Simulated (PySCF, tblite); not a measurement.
# C3H8AsBO: geometry, infrared bands and NMR shifts

Wanted: the infrared bands and NMR shifts of C3H8AsBO (`CO/C=C/B[AsH2]`), by calculation.

Computed with tblite 0.8.0 and PySCF 2.14.0, with density-fitted response routines of our own, on a single molecule in the gas phase. Atoms count from 0, in the outputs and in this text.

**1. The molecule as given**

14 atoms, charge 0, multiplicity 1; geometry from: force field or distance geometry start.

Bonds of the start (Å): C0–O1 1.43, O1–C2 1.38, C2–C3 1.32, C3–B4 1.58, B4–As5 2.07, C0–H6 1.11, C0–H7 1.10, C0–H8 1.11, C2–H9 1.11, C3–H10 1.07, B4–H11 1.20, As5–H12 1.54, As5–H13 1.56.

**2. Optimising the geometry with GFN2-xTB**

What the job is given:

```
{"job": {"kind": "relax", "xc": "GFN2-xTB", "basis": "xTB"}, "charge": 0, "multiplicity": 1}
C      2.662400     0.758800     0.481800
O      1.614900     0.677700    -0.492100
C      0.381400     0.278100    -0.017800
C     -0.160900    -0.897800    -0.281400
B     -1.590600    -1.159400     0.349200
As    -3.057800     0.071800    -0.434100
H      3.597500     1.085300    -0.008400
H      2.749700    -0.239700     0.941300
H      2.342300     1.518500     1.222100
H     -0.194400     1.009100     0.589100
H      0.351400    -1.644100    -0.859800
H     -1.588500    -1.180100     1.545300
H     -2.663000     0.345100    -1.900300
H     -4.445000    -0.623900    -0.317100
```

On the command line:

```bash
OMP_NUM_THREADS=1 python probes_run.py task.json out
```

This one command runs all jobs of the session in turn.

What it wrote:

```text
step      E/eV     max force
  0    -491.50186    1.656
  1    -491.64096    1.324
  2    -491.89002    1.418
  3    -491.97958    1.157
  4    -492.10078    1.051
  5    -492.17573    0.811
  6    -492.23964    0.550
  7    -492.27454    0.395
  8    -492.29440    0.393
  9    -492.31256    0.409
 10    -492.33953    0.495
 11    -492.37237    0.624
 12    -492.40892    0.618
 13    -492.44534    0.563
 14    -492.46944    0.320
 15    -492.47973    0.261
 16    -492.48871    0.262
 17    -492.49782    0.259
 18    -492.50547    0.362
 19    -492.51141    0.217
 20    -492.51653    0.177
 21    -492.52312    0.172
 22    -492.52865    0.187
 23    -492.53628    0.225
 24    -492.54334    0.214
 25    -492.55191    0.244
 26    -492.56124    0.234
 27    -492.57030    0.192
 28    -492.57743    0.196
 29    -492.58346    0.215
 30    -492.59016    0.252
 31    -492.59810    0.274
 32    -492.60630    0.268
 33    -492.61266    0.230
 34    -492.61677    0.155
 35    -492.62005    0.141
 36    -492.62292    0.176
 37    -492.62708    0.218
 38    -492.63101    0.185
 39    -492.63731    0.186
 40    -492.64081    0.207
 41    -492.64920    0.248
 42    -492.65565    0.193
 43    -492.66298    0.229
 44    -492.66749    0.339
 45    -492.67349    0.317
 46    -492.67954    0.236
 47    -492.69196    0.309
 48    -492.69825    0.294
 49    -492.71093    0.239
 50    -492.72384    0.280
 51    -492.73228    0.295
 52    -492.74388    0.388
 53    -492.73256    0.721
 54    -492.75875    0.204
 55    -492.76512    0.213
 56    -492.78154    0.193
 57    -492.78599    0.190
 58    -492.79333    0.190
 59    -492.79836    0.200
 60    -492.80317    0.153
 61    -492.80726    0.154
 62    -492.81247    0.184
 63    -492.81806    0.199
 64    -492.82268    0.158
 65    -492.82571    0.139
 66    -492.82812    0.161
 67    -492.83123    0.177
 68    -492.83539    0.148
 69    -492.83881    0.152
 70    -492.84122    0.145
 71    -492.84324    0.156
 72    -492.84545    0.146
 73    -492.84832    0.111
 74    -492.85101    0.100
 75    -492.85315    0.108
 76    -492.85500    0.083
 77    -492.85656    0.076
 78    -492.85743    0.065
 79    -492.85796    0.064
 80    -492.85856    0.063
 81    -492.85943    0.060
 82    -492.86048    0.064
 83    -492.86145    0.069
 84    -492.86223    0.076
 85    -492.86304    0.077
 86    -492.86404    0.081
 87    -492.86523    0.090
 88    -492.86646    0.082
 89    -492.86750    0.068
 90    -492.86828    0.057
 91    -492.86882    0.066
 92    -492.86928    0.063
 93    -492.86982    0.063
 94    -492.87046    0.063
 95    -492.87107    0.063
 96    -492.87171    0.073
 97    -492.87224    0.079
 98    -492.87305    0.085
 99    -492.87421    0.095
100    -492.87554    0.088
101    -492.87640    0.057
102    -492.87680    0.041
103    -492.87703    0.043
104    -492.87733    0.042
105    -492.87766    0.062
106    -492.87796    0.049
107    -492.87822    0.049
108    -492.87843    0.047
109    -492.87865    0.046
110    -492.87913    0.063
111    -492.87985    0.068
112    -492.88079    0.080
113    -492.88170    0.074
114    -492.88242    0.058
115    -492.88289    0.044
116    -492.88323    0.038
117    -492.88341    0.030
118    -492.88353    0.029
119    -492.88362    0.022
120    -492.88372    0.021
121    -492.88377    0.024
122    -492.88386    0.034
123    -492.88395    0.039
124    -492.88412    0.045
125    -492.88439    0.054
126    -492.88479    0.050
127    -492.88530    0.050
128    -492.88582    0.048
129    -492.88625    0.044
130    -492.88645    0.057
131    -492.88624    0.087
132    -492.88669    0.021
133    -492.88675    0.017
134    -492.88684    0.015
135    -492.88686    0.018
136    -492.88692    0.021
137    -492.88699    0.026
138    -492.88705    0.024
139    -492.88711    0.024
140    -492.88719    0.028
141    -492.88728    0.024
142    -492.88736    0.025
143    -492.88743    0.021
144    -492.88750    0.023
145    -492.88761    0.022
146    -492.88777    0.025
147    -492.88804    0.030
148    -492.88840    0.046
149    -492.88874    0.085
150    -492.88912    0.079
151    -492.88956    0.096
152    -492.88993    0.022
153    -492.89010    0.079
154    -492.89034    0.031
155    -492.89052    0.016
156    -492.89069    0.029
157    -492.89083    0.024
158    -492.89092    0.019
159    -492.89097    0.023
160    -492.89094    0.047
161    -492.89101    0.009
```

The steps of the relaxation: (not every step is listed)

```
step  energy from step 0 (eV)  largest force (eV/Å)
   0                   0.0000                1.6558
   1                  -0.1391                1.3240
   2                  -0.3882                1.4180
   3                  -0.4777                1.1565
   4                  -0.5989                1.0510
   5                  -0.6739                0.8112
   6                  -0.7378                0.5503
   7                  -0.7727                0.3954
   8                  -0.7925                0.3928
  22                  -1.0268                0.1866
  36                  -1.1211                0.1756
  50                  -1.2220                0.2799
  64                  -1.3208                0.1584
  78                  -1.3556                0.0654
  92                  -1.3674                0.0627
 106                  -1.3761                0.0491
 120                  -1.3819                0.0210
 134                  -1.3850                0.0148
 148                  -1.3865                0.0461
 156                  -1.3888                0.0285
 157                  -1.3890                0.0235
 158                  -1.3891                0.0187
 159                  -1.3891                0.0230
 160                  -1.3891                0.0472
 161                  -1.3891                0.0091
```

Close pairs (by a distance rule), those that changed most:

```
   bond  before (Å)  after (Å)  change (Å)
 B4–As5       2.069      2.007      -0.062
  C3–B4       1.584      1.526      -0.059
As5–H13       1.556      1.500      -0.056
  O1–C2       1.381      1.343      -0.038
As5–H12       1.543      1.505      -0.038
  C0–O1       1.433      1.409      -0.024
  C2–C3       1.321      1.343      +0.022
  C2–H9       1.111      1.091      -0.020
```

The final coordinates are the input of the step that follows.

**3. Harmonic vibrations with GFN2-xTB**

What the job is given:

```
{"job": {"kind": "ir", "xc": "GFN2-xTB", "basis": "xTB"}, "charge": 0, "multiplicity": 1}
C      2.499512     1.052797     0.310440
O      1.855752    -0.165422     0.015410
C      0.515939    -0.177259     0.100964
C     -0.226106    -1.270022    -0.141646
B     -1.743029    -1.302465     0.017645
As    -2.838294     0.318830     0.465872
H      3.566273     0.877087     0.185629
H      2.301006     1.364406     1.340954
H      2.178546     1.846070    -0.372127
H      0.046289     0.761094     0.401037
H      0.330331    -2.156201    -0.426701
H     -2.281183    -2.347973    -0.028493
H     -2.245923     1.223148    -0.581194
H     -3.959791    -0.024561    -0.469881
```

What it wrote:

```text
mode    cm-1     km/mol
  1      59.5      2.43
  2      71.7      1.06
  3     115.3      2.12
  4     156.6      2.98
  5     172.8      2.67
  6     218.1      3.97
  7     235.5      1.43
  8     420.6      9.16
  9     488.9     13.68
 10     494.7     18.38
 11     566.6     25.27
 12     706.5     10.35
 13     724.6     20.74
 14     789.7     29.39
 15     932.7     39.14
 16     998.9      8.89
 17    1014.6     32.63
 18    1020.7    269.44
 19    1116.8    240.00
 20    1124.7      1.07
 21    1146.5     75.19
 22    1231.2    197.18
 23    1257.0     20.34
 24    1309.2     10.22
 25    1406.2      0.34
 26    1466.8      9.26
 27    1470.2     11.07
 28    1613.3    477.37
 29    1875.3    725.41
 30    1910.4    750.63
 31    2577.7    185.42
 32    2939.0     53.03
 33    2939.6     35.11
 34    2953.2     47.51
 35    3036.7      9.13
 36    3038.7     63.40
```

Which atoms move in the most intense modes:

```
cm⁻¹  km/mol                                atoms
1021   269.4                   H12 46 %, H13 44 %
1117   240.0  B4 21 %, H11 16 %, O1 15 %, C0 14 %
1146    75.2  H10 19 %, H6 17 %, B4 16 %, C0 12 %
1231   197.2                     O1 38 %, C2 28 %
1613   477.4                     C2 51 %, C3 43 %
1875   725.4                             H12 98 %
1910   750.6                             H13 98 %
2578   185.4                             H11 92 %
```

**4. Shielding tensors: PBE0/pcSseg-1**

The job, as its differences from that of step 3:

```diff
@@ -1,2 +1,2 @@
-{"job": {"kind": "ir", "xc": "GFN2-xTB", "basis": "xTB"}, "charge": 0, "multiplicity": 1}
+{"job": {"kind": "nmr", "xc": "PBE0", "basis": "pcSseg-1"}, "charge": 0, "multiplicity": 1}
 C      2.499512     1.052797     0.310440
```

Method: GIAO PBE0/pcSseg-1 NMR shielding, non-relativistic, gas phase.

What it wrote:

```text
coarse grid: 53008 points
cycle   1  E = -2454.1698487217  dE = -2.045e-01  |g| = 8.393e-01  |ddm| = 3.317e+00
cycle   2  E = -2454.1218624804  dE =  4.799e-02  |g| = 8.400e-01  |ddm| = 1.017e+00
cycle   3  E = -2454.2343882418  dE = -1.125e-01  |g| = 1.954e-01  |ddm| = 7.155e-01
cycle   4  E = -2454.2428064934  dE = -8.418e-03  |g| = 4.839e-02  |ddm| = 1.697e-01
cycle   5  E = -2454.2432054156  dE = -3.989e-04  |g| = 2.025e-02  |ddm| = 5.219e-02
cycle   6  E = -2454.2432977864  dE = -9.237e-05  |g| = 4.939e-03  |ddm| = 1.910e-02
cycle   7  E = -2454.2433023649  dE = -4.578e-06  |g| = 1.076e-03  |ddm| = 4.966e-03
final grid: 112096 points
cycle   8  E = -2454.2432964212  dE =  1.372e-07  |g| = 1.419e-03  |ddm| = 3.008e-03
cycle   9  E = -2454.2432960631  dE =  3.581e-07  |g| = 1.950e-03  |ddm| = 3.286e-03
cycle  10  E = -2454.2432969310  dE = -8.679e-07  |g| = 1.795e-04  |ddm| = 1.721e-03
cycle  11  E = -2454.2432969380  dE = -6.995e-09  |g| = 3.802e-05  |ddm| = 1.733e-04
cycle  12  E = -2454.2432969383  dE = -2.919e-10  |g| = 8.394e-06  |ddm| = 3.981e-05
converged SCF energy = -2454.2432969383

GIAO shielding tensors (ppm)
atom      isotropic    diamagn.    paramagn.     s11        s22        s33       span
  0 C      126.826     244.779    -117.953     94.175    102.581    183.723     89.548
  1 O      188.352     395.083    -206.731     36.786    239.185    289.087    252.301
  2 C        5.765     259.527    -253.762    -84.272     21.154     80.413    164.685
  3 C       64.680     255.139    -190.458    -22.817     45.714    171.144    193.960
  4 B       19.667     189.137    -169.470    -65.915     -4.839    129.755    195.671
  5 As    1842.442    2878.363   -1035.921   1749.970   1780.497   1996.859    246.890
  6 H       27.604      27.291       0.313     23.928     25.909     32.974      9.047
  7 H       27.845      28.885      -1.040     24.792     25.859     32.884      8.092
  8 H       27.828      29.354      -1.526     24.732     25.949     32.802      8.070
  9 H       24.359      35.673     -11.314     20.243     21.272     31.561     11.317
 10 H       25.021      31.319      -6.298     23.143     23.985     27.935      4.792
 11 H       23.394      29.076      -5.682     16.492     25.455     28.234     11.741
 12 H       28.850      31.022      -2.173     20.978     25.587     39.984     19.006
 13 H       29.038      28.830       0.207     21.863     23.879     41.371     19.509
```

Run time: 24 s. Hardware: 1 thread of Arm Neoverse V1, shared host; peak memory 0.82 GiB.

Shifts follow as δ = σ(reference) − σ, with reference shieldings (ppm) from runs at the same level and on the same kind of geometry: ¹H TMS 31.72, ¹³C TMS 186.9, ¹⁷O H2O 336.1, ¹¹B BF3·OEt2 100.1, ⁷⁵As AsH3 1989. The references are single molecules in the gas phase, so shifts against H2O, NH3, PH3, H3PO4 or CFCl3 are not on the usual liquid scales and can be off by tens of ppm. Shifts against hydride references such as AlH4− lie on their own scale. Atoms listed in one row are averaged.

```
     atoms                                                  environment  σ (ppm)  δ (ppm)
        C2                                 alkene carbon bearing oxygen      5.8    181.2
        C3                β carbon of an enol-ether or enamine type C=C     64.7    122.2
        C0                                    methyl carbon bonded to O    126.8     60.1
       H11                          hydrogen on a boron bonded to C, As    23.39     8.32
        H9                  hydrogen on an alkene carbon bearing oxygen    24.36     7.36
       H10  hydrogen on a β carbon of an enol-ether or enamine type C=C    25.02     6.70
H6, H7, H8                      hydrogen on a methyl carbon bonded to O    27.76     3.96
  H12, H13                           hydrogen on an arsenic bonded to B    28.94     2.77
        O1                                                 ether oxygen    188.4    147.7
        B4                                     boron bonded to C, As, H     19.7     80.4
       As5                                     arsenic bonded to B, 2 H     1842      146
```

The run also stored atomic charges by several schemes (e):

```
atoms  Mulliken    IAO  Hirshfeld  ESP fit
   C0     -0.05  -0.21      -0.03    -0.12
   O1     -0.43  -0.29      -0.09    -0.27
   C2      0.19   0.14       0.07     0.36
   C3     -0.39  -0.34      -0.17    -0.67
   B4      0.27  -0.10       0.06     0.35
  As5     -0.29   0.08       0.03    -0.28
```

Mayer bond orders: C0–O1 0.89, O1–C2 1.07, C2–C3 1.71, C3–B4 1.12, B4–As5 1.04.

**5. Summary of results**

| quantity | value |
| --- | --- |
| strongest single infrared mode (GFN2-xTB) | 1910 cm⁻¹, 751 km/mol |
| zero-point energy (GFN2-xTB) | 62.3 kcal/mol |
| ¹³C shifts against TMS (PBE0/pcSseg-1) | 181.2, 122.2, 60.1 ppm |
| ¹H shifts against TMS (PBE0/pcSseg-1, means over atoms taken as alike) | 8.32, 7.36, 6.70, 3.96, 2.77 ppm |
| ¹⁷O shifts against H2O (PBE0/pcSseg-1) | 147.7 ppm |
| ¹¹B shifts against BF3·OEt2 (PBE0/pcSseg-1) | 80.4 ppm |
| ⁷⁵As shifts against AsH3 (PBE0/pcSseg-1) | 146 ppm |

What this shows: Relaxing lowered the energy by 1.389 eV in 161 steps; the close pair that moved most is B4–As5, from 2.069 to 2.007 Å. No mode is imaginary among the 36: a minimum at this level. The strongest single mode, at 1910 cm⁻¹, moves mainly H13. GFN2-xTB is a fitted tight-binding method: band positions and strengths are rough. Its intensities can rank the bands wrongly. C2 (alkene carbon bearing oxygen) lies farthest downfield among carbon, at 181.2 ppm; an sp2 carbon further deshielded by the attached heteroatom. Spin-orbit coupling is left out, which matters for shieldings and couplings at and beside the heavy atoms.
